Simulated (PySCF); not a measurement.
**GaC⁺ (triplet): spin, charge, geometry and surroundings**

One physical setting of the base script is moved in each run, with the edits that it forces.

Method: each script names its method and basis; program: PySCF 2.14.0.

4 further runs of the same task are left out: 4 that didn't finish.

## Step 1: The starting structure

GaC⁺ (triplet): 2 atoms, charge 1, spin multiplicity 3.

Bond lengths: Ga1–C2 2.116 Å.

## Step 2: The base run

The input, input.py:

```python
from pyscf import gto, scf, mp

mol = gto.M(
    atom='Ga 0 0 0; C 0 0 2.116',
    basis='sbkjc',
    ecp={'Ga': 'sbkjc', 'C': 'sbkjc'},
    charge=1,
    spin=2,
    verbose=4,
)
mf = scf.UHF(mol)
mf = mf.density_fit(auxbasis='def2-universal-jkfit')
mf.kernel()
mp.MP2(mf, frozen=4).kernel()
mf.dip_moment()
print('orbital energies (hartree):', [e[max(0, n-3):n+3].round(4) for e, n in zip(mf.mo_energy, mol.nelec)])
```

On the command line:

```sh
$ OMP_NUM_THREADS=1 python input.py
```

The log of this run is left out.

Base result: E(SCF) = -262.216621 Eh, 15 cycles, E(MP2) − E(SCF) = -0.25548 Eh, ⟨S²⟩ = 2.030.

The bond length is a typed value, not an optimised one. The dipole of an ion depends on the origin. The triplet is typed in the script; nothing here shows that it is the ground state.

## Step 3: Electric field 0.005 a.u.

Run 1 changes electric field: none → 0.005 a.u.

Edit input.py of step 2 so:

```diff
@@ -12,2 +12,7 @@
 mf = mf.density_fit(auxbasis='def2-universal-jkfit')
+field = 0.005  # electric field along z, atomic units
+h = mf.get_hcore() + field*mol.intor('int1e_r')[2]
+mf.get_hcore = lambda *args: h
+e_nuc = mol.energy_nuc() - field*mol.atom_charges() @ mol.atom_coords()[:, 2]
+mf.energy_nuc = lambda *args: e_nuc
 mf.kernel()
```

On the command line:

```sh
$ OMP_NUM_THREADS=1 python input.py
```

The log of the run:

```text
PySCF version 2.14.0

[INPUT] verbose = 4
[INPUT] num. atoms = 2
[INPUT] num. electrons = 24
[INPUT] charge = 1
[INPUT] spin (= nelec alpha-beta = 2S) = 2
[INPUT] symmetry False subgroup None
[INPUT] Mole.unit = angstrom
[INPUT] Symbol           X                Y                Z      unit          X                Y                Z       unit  Magmom
[INPUT]  1 Ga     0.000000000000   0.000000000000   0.000000000000 AA    0.000000000000   0.000000000000   0.000000000000 Bohr   0.0
[INPUT]  2 C      0.000000000000   0.000000000000   2.116000000000 AA    0.000000000000   0.000000000000   3.998660479580 Bohr   0.0

nuclear repulsion = 21.007034838034
number of shells = 15
number of NR pGTOs = 78
number of NR cGTOs = 39
basis = sbkjc
ecp = {'Ga': 'sbkjc', 'C': 'sbkjc'}

******** <class 'pyscf.df.df_jk.DFUHF'> ********
method = DFUHF
initial guess = minao
damping factor = 0
level_shift factor = 0
DIIS = <class 'pyscf.scf.diis.CDIIS'>
diis_start_cycle = 1
diis_space = 8
diis_damp = 0
SCF conv_tol = 1e-09
SCF conv_tol_grad = None
SCF max_cycles = 50
direct_scf = False
number electrons alpha = 13  beta = 11
Set gradient conv threshold to 3.16228e-05
******** <class 'pyscf.df.df.DF'> ********
auxbasis = def2-universal-jkfit
init E= -252.769748674826

[... the frontier-level lines of each cycle are left out ...]

cycle= 1 E= -216.917424008417  delta_E= 35.9  |g|= 10.1  |ddm|= 7.21

cycle= 2 E= -235.388910975304  delta_E= -18.5  |g|= 8.68  |ddm|= 10.1
cycle= 3 E= -261.090823657549  delta_E= -25.7  |g|= 2.55  |ddm|= 6.35
cycle= 4 E= -261.169453513308  delta_E= -0.0786  |g|=  1.7  |ddm|= 1.44
cycle= 5 E= -262.050941494329  delta_E= -0.881  |g|= 0.894  |ddm|= 1.27
cycle= 6 E= -262.215074887324  delta_E= -0.164  |g|= 0.0523  |ddm|= 0.638
cycle= 7 E= -262.220804081286  delta_E= -0.00573  |g|= 0.0233  |ddm|= 0.121
cycle= 8 E= -262.222625563709  delta_E= -0.00182  |g|= 0.00881  |ddm|= 0.0794
cycle= 9 E= -262.222906552047  delta_E= -0.000281  |g|= 0.00461  |ddm|= 0.0313
cycle= 10 E= -262.223018378277  delta_E= -0.000112  |g|= 0.00195  |ddm|= 0.0283
cycle= 11 E= -262.223040892475  delta_E= -2.25e-05  |g|= 0.000539  |ddm|= 0.0171
cycle= 12 E= -262.223042137375  delta_E= -1.24e-06  |g|= 0.000176  |ddm|= 0.00391
cycle= 13 E= -262.223042254803  delta_E= -1.17e-07  |g|= 3.85e-05  |ddm|= 0.00132
cycle= 14 E= -262.223042259184  delta_E= -4.38e-09  |g|= 9.79e-06  |ddm|= 0.000243
cycle= 15 E= -262.223042259383  delta_E= -1.99e-10  |g|= 2.1e-06  |ddm|= 4.1e-05
Extra cycle  E= -262.22304225939  delta_E= -6.59e-12  |g|= 1.02e-06  |ddm|= 4.43e-06
converged SCF energy = -262.22304225939  <S^2> = 2.0261082  2S+1 = 3.0173552

******** <class 'pyscf.mp.dfump2.DFUMP2'> ********
nocc = (np.int64(9), np.int64(7)), nmo = (35, 35)
frozen orbitals 4
E(DFUMP2) = -262.47849491101  E_corr = -0.255452651620384
E(SCS-DFUMP2) = -262.460878058371  E_corr = -0.237835798981508
E_corr(same-spin) = -0.0792777495726373
E_corr(oppo-spin) = -0.176174902047746

WARN: System has nonzero charge 1; the dipole moment is origin-dependent.
Location of origin: [0. 0. 0.]

Dipole moment(X, Y, Z, Debye): -0.00000,  0.00000,  3.61174
orbital energies (hartree): [array([-0.7736, -0.696 , -0.593 , -0.2456, -0.1609, -0.1323]), array([-1.4308, -0.9212, -0.6172, -0.2181, -0.196 , -0.1837])]
```

Wall time 0.98 s (1 thread of Arm Neoverse V1, shared host).

Result: E(SCF) = -262.223042 Eh, 15 cycles, E(MP2) − E(SCF) = -0.25545 Eh, ⟨S²⟩ = 2.026.

## Step 4: Bond 2.37 Å

Run 2 changes bond length: 2.116 Å → 2.37 Å.

Edit input.py of step 2 so:

```diff
@@ -3,3 +3,3 @@
 mol = gto.M(
-    atom='Ga 0 0 0; C 0 0 2.116',
+    atom='Ga 0 0 0; C 0 0 2.37',
     basis='sbkjc',
```

On the command line:

```sh
$ OMP_NUM_THREADS=1 python input.py
```

The log of the run:

```text
[... 11 set-up lines left out, the same as in an earlier log ...]
[INPUT]  2 C      0.000000000000   0.000000000000   2.370000000000 AA    0.000000000000   0.000000000000   4.478650915219 Bohr   0.0
[... 1 set-up line left out, the same as in an earlier log ...]
nuclear repulsion = 18.7556479819747
[... 23 set-up lines left out, the same as in an earlier log ...]
init E= -252.721727046757

[... the frontier-level lines of each cycle are left out ...]

cycle= 1 E= -215.80840778883  delta_E= 36.9  |g|=  9.9  |ddm|= 6.16

cycle= 2 E= -234.821149399167  delta_E=  -19  |g|= 8.67  |ddm|= 9.33
cycle= 3 E= -260.906240590536  delta_E= -26.1  |g|= 2.75  |ddm|= 6.37
cycle= 4 E= -261.079731926488  delta_E= -0.173  |g|= 1.82  |ddm|= 1.22
cycle= 5 E= -262.063450884938  delta_E= -0.984  |g|= 0.844  |ddm|= 1.46
cycle= 6 E= -262.218407433205  delta_E= -0.155  |g|= 0.0784  |ddm|= 0.55
cycle= 7 E= -262.230244439415  delta_E= -0.0118  |g|= 0.0302  |ddm|= 0.162
cycle= 8 E= -262.232959521098  delta_E= -0.00272  |g|= 0.00884  |ddm|= 0.0986
cycle= 9 E= -262.233213223634  delta_E= -0.000254  |g|= 0.00491  |ddm|= 0.0279
cycle= 10 E= -262.233341487097  delta_E= -0.000128  |g|= 0.0021  |ddm|= 0.0275
cycle= 11 E= -262.233367408115  delta_E= -2.59e-05  |g|= 0.000608  |ddm|= 0.0164
cycle= 12 E= -262.233368792851  delta_E= -1.38e-06  |g|= 0.000231  |ddm|= 0.00315
cycle= 13 E= -262.233369019504  delta_E= -2.27e-07  |g|= 5.19e-05  |ddm|= 0.0016
cycle= 14 E= -262.233369026301  delta_E= -6.8e-09  |g|= 1.09e-05  |ddm|= 0.000235
cycle= 15 E= -262.233369026507  delta_E= -2.05e-10  |g|= 2.38e-06  |ddm|= 5.2e-05
Extra cycle  E= -262.233369026512  delta_E= -5.4e-12  |g|= 1.35e-06  |ddm|= 3.62e-06
converged SCF energy = -262.233369026512  <S^2> = 2.0230969  2S+1 = 3.0153586

******** <class 'pyscf.mp.dfump2.DFUMP2'> ********
nocc = (np.int64(9), np.int64(7)), nmo = (35, 35)
frozen orbitals 4
E(DFUMP2) = -262.48508631536  E_corr = -0.251717288848141
E(SCS-DFUMP2) = -262.468085613865  E_corr = -0.234716587352666
E_corr(same-spin) = -0.0777047991520425
E_corr(oppo-spin) = -0.174012489696099

WARN: System has nonzero charge 1; the dipole moment is origin-dependent.
Location of origin: [0. 0. 0.]

Dipole moment(X, Y, Z, Debye):  0.00000, -0.00000,  2.64686
orbital energies (hartree): [array([-0.7501, -0.6777, -0.6034, -0.229 , -0.1673, -0.1422]), array([-1.4362, -0.8761, -0.6402, -0.2044, -0.1877, -0.1805])]
```

It took 0.97 s on 1 thread of Arm Neoverse V1, shared host.

This run: E(SCF) = -262.233369 Eh (-0.4557 eV from the base), 15 cycles, E(MP2) − E(SCF) = -0.25172 Eh, ⟨S²⟩ = 2.023.

## Step 5: PCM, ε = 32.6

Run 3 changes solvent: none (gas phase) → PCM, ε = 32.6; step after the SCF: mp2 → analyze.

Edit input.py of step 2 so:

```diff
@@ -1,2 +1,2 @@
-from pyscf import gto, scf, mp
+from pyscf import gto, scf, solvent
 
@@ -12,4 +12,6 @@
 mf = mf.density_fit(auxbasis='def2-universal-jkfit')
+mf = solvent.PCM(mf)
+mf.with_solvent.eps = 32.6
 mf.kernel()
-mp.MP2(mf, frozen=4).kernel()
+mf.mulliken_pop()
 mf.dip_moment()
```

On the command line:

```sh
$ OMP_NUM_THREADS=1 python input.py
```

The log of the run:

```text
[... 20 set-up lines left out, the same as in an earlier log ...]
******** <class 'pyscf.solvent._attach_solvent.PCMDFUHF'> ********
method = PCMDFUHF
[... 12 set-up lines left out, the same as in an earlier log ...]
******** <class 'pyscf.solvent.pcm.PCM'> (In testing) ********
[... 1 set-up line left out, the same as in an earlier log ...]
WARN: PCM is an experimental feature. It is still in testing.
Features and APIs may be changed in the future.
[... 1 set-up line left out, the same as in an earlier log ...]
lebedev_order = 29 (302 grids per sphere)
eps = 32.6
frozen = False
[... 3 set-up lines left out, the same as in an earlier log ...]
PCM E_diel = -0.001635239916775
Solvent Energy = -0.001635239916775
init E= -252.771383914743

[... the frontier-level lines of each cycle are left out ...]

PCM E_diel = -0.813653590519981
Solvent Energy = -0.813653590519981
cycle= 1 E= -217.35310688906  delta_E= 35.4  |g|= 9.95  |ddm|= 7.31

PCM E_diel = -0.764335292480296
Solvent Energy = -0.764335292480296
cycle= 2 E= -236.064287838788  delta_E= -18.7  |g|= 8.67  |ddm|= 10.2
PCM E_diel = -0.103203602750384
Solvent Energy = -0.103203602750384
cycle= 3 E= -260.921242917107  delta_E= -24.9  |g|= 2.76  |ddm|= 6.31
PCM E_diel = -0.128266792291356
Solvent Energy = -0.128266792291356
cycle= 4 E= -261.544936597611  delta_E= -0.624  |g|= 1.73  |ddm|= 0.886
PCM E_diel = -0.106655359980271
Solvent Energy = -0.106655359980271
cycle= 5 E= -262.265318806898  delta_E= -0.72  |g|= 0.392  |ddm|= 1.32
PCM E_diel = -0.109764546929782
Solvent Energy = -0.109764546929782
cycle= 6 E= -262.31789853785  delta_E= -0.0526  |g|= 0.0541  |ddm|= 0.36
PCM E_diel = -0.111056718294043
Solvent Energy = -0.111056718294043
cycle= 7 E= -262.324580359405  delta_E= -0.00668  |g|= 0.0224  |ddm|= 0.122
PCM E_diel = -0.111352486064373
Solvent Energy = -0.111352486064373
cycle= 8 E= -262.325979673959  delta_E= -0.0014  |g|= 0.00512  |ddm|= 0.0744
PCM E_diel = -0.111177915848219
Solvent Energy = -0.111177915848219
cycle= 9 E= -262.326066147167  delta_E= -8.65e-05  |g|= 0.00286  |ddm|= 0.0165
PCM E_diel = -0.111010259103973
Solvent Energy = -0.111010259103973
cycle= 10 E= -262.326110559067  delta_E= -4.44e-05  |g|= 0.0018  |ddm|= 0.0138
PCM E_diel = -0.110806297613734
Solvent Energy = -0.110806297613734
cycle= 11 E= -262.326137994295  delta_E= -2.74e-05  |g|= 0.000586  |ddm|= 0.0175
PCM E_diel = -0.110748001086932
Solvent Energy = -0.110748001086932
cycle= 12 E= -262.326140135555  delta_E= -2.14e-06  |g|= 0.000142  |ddm|= 0.00543
PCM E_diel = -0.110741074118343
Solvent Energy = -0.110741074118343
cycle= 13 E= -262.326140213262  delta_E= -7.77e-08  |g|= 4.06e-05  |ddm|= 0.00104
PCM E_diel = -0.110740167698896
Solvent Energy = -0.110740167698896
cycle= 14 E= -262.326140219282  delta_E= -6.02e-09  |g|= 1.45e-05  |ddm|= 0.000292
PCM E_diel = -0.110740358329056
Solvent Energy = -0.110740358329056
cycle= 15 E= -262.326140219954  delta_E= -6.72e-10  |g|= 4.21e-06  |ddm|= 8.83e-05
PCM E_diel = -0.110740394560709
Solvent Energy = -0.110740394560709
Extra cycle  E= -262.326140219994  delta_E= -4.01e-11  |g|= 2.95e-06  |ddm|= 8.44e-06
converged SCF energy = -262.326140219994  <S^2> = 2.0363432  2S+1 = 3.0241317
 ** Mulliken pop       alpha | beta **
pop of  0 Ga 3s        0.75757 | 0.75800
pop of  0 Ga 4s        0.32890 | 0.30107
pop of  0 Ga 5s        0.63936 | 0.65528
pop of  0 Ga 6s        0.22231 | 0.22168
pop of  0 Ga 3px       0.83201 | 0.83178
pop of  0 Ga 3py       0.83185 | 0.83177
pop of  0 Ga 3pz       0.83766 | 0.83325
pop of  0 Ga 4px       0.00004 | -0.00016
pop of  0 Ga 4py      -0.00007 | -0.00017
pop of  0 Ga 4pz       0.00733 | -0.01088
pop of  0 Ga 5px       0.01158 | 0.00127
pop of  0 Ga 5py       0.00554 | 0.00128
pop of  0 Ga 5pz       0.19696 | 0.04445
pop of  0 Ga 6px       0.16712 | 0.16718
pop of  0 Ga 6py       0.16716 | 0.16719
pop of  0 Ga 6pz       0.16808 | 0.16708
pop of  0 Ga 3dxy      0.70044 | 0.70058
pop of  0 Ga 3dyz      0.69945 | 0.70005
pop of  0 Ga 3dz^2     0.70193 | 0.70096
pop of  0 Ga 3dxz      0.70007 | 0.70017
pop of  0 Ga 3dx2-y2    0.70044 | 0.70058
pop of  0 Ga 4dxy      0.24619 | 0.24629
pop of  0 Ga 4dyz      0.24544 | 0.24593
pop of  0 Ga 4dz^2     0.24433 | 0.24563
pop of  0 Ga 4dxz      0.24533 | 0.24594
pop of  0 Ga 4dx2-y2    0.24619 | 0.24629
pop of  0 Ga 5dxy      0.05337 | 0.05313
pop of  0 Ga 5dyz      0.05589 | 0.05364
pop of  0 Ga 5dz^2     0.06580 | 0.05753
pop of  0 Ga 5dxz      0.05694 | 0.05352
pop of  0 Ga 5dx2-y2    0.05337 | 0.05313
pop of  1 C 2s        0.74759 | 0.69421
pop of  1 C 3s        0.23224 | 0.25981
pop of  1 C 2px       0.55336 | 0.00009
pop of  1 C 2py       0.23064 | 0.00009
pop of  1 C 2pz       0.72535 | 0.06110
pop of  1 C 3px       0.13942 | 0.00021
pop of  1 C 3py       0.05822 | 0.00021
pop of  1 C 3pz       0.12458 | 0.01082
In total            13.00000 | 11.00000
 ** Mulliken atomic charges   ( Nelec_alpha | Nelec_beta ) **
charge of  0Ga =      0.83795  (    10.18859      9.97345 )
charge of  1C =      0.16205  (     2.81141      1.02655 )

WARN: System has nonzero charge 1; the dipole moment is origin-dependent.
Location of origin: [0. 0. 0.]

Dipole moment(X, Y, Z, Debye): -0.00000, -0.00000,  2.44667
orbital energies (hartree): [array([-0.5762, -0.5052, -0.3987, -0.0497,  0.041 ,  0.0654]), array([-1.2317, -0.7267, -0.4193, -0.0201, -0.0043,  0.0023])]
```

Wall time 2.5 s (1 thread of Arm Neoverse V1, shared host).

Result: E(SCF) = -262.326140 Eh (-2.9802 eV from the base), 15 cycles, ⟨S²⟩ = 2.036.

## Step 6: Comparison

```tsv
run	E(SCF) (hartree)	from base (eV)	cycles	gap, α spin (eV)	after the SCF
base	-262.216621	0	15	9.36	MP2 correlation -6.952 eV, core frozen
electric field 0.005 a.u.	-262.223042	not comparable	15	9.45	MP2 correlation -6.951 eV, core frozen
bond 2.37 Å	-262.233369	-0.4557	15	10.19	MP2 correlation -6.850 eV, core frozen
PCM, ε = 32.6	-262.326140	-2.9802	15	9.50	n/a
```

**Reading.** The largest comparable shift of the SCF energy, -2.980 eV, comes with the run “PCM, ε = 32.6”. A continuum solvent with ε = 32.6 lowers the energy by 2.980 eV, a large gain because the system is charged.
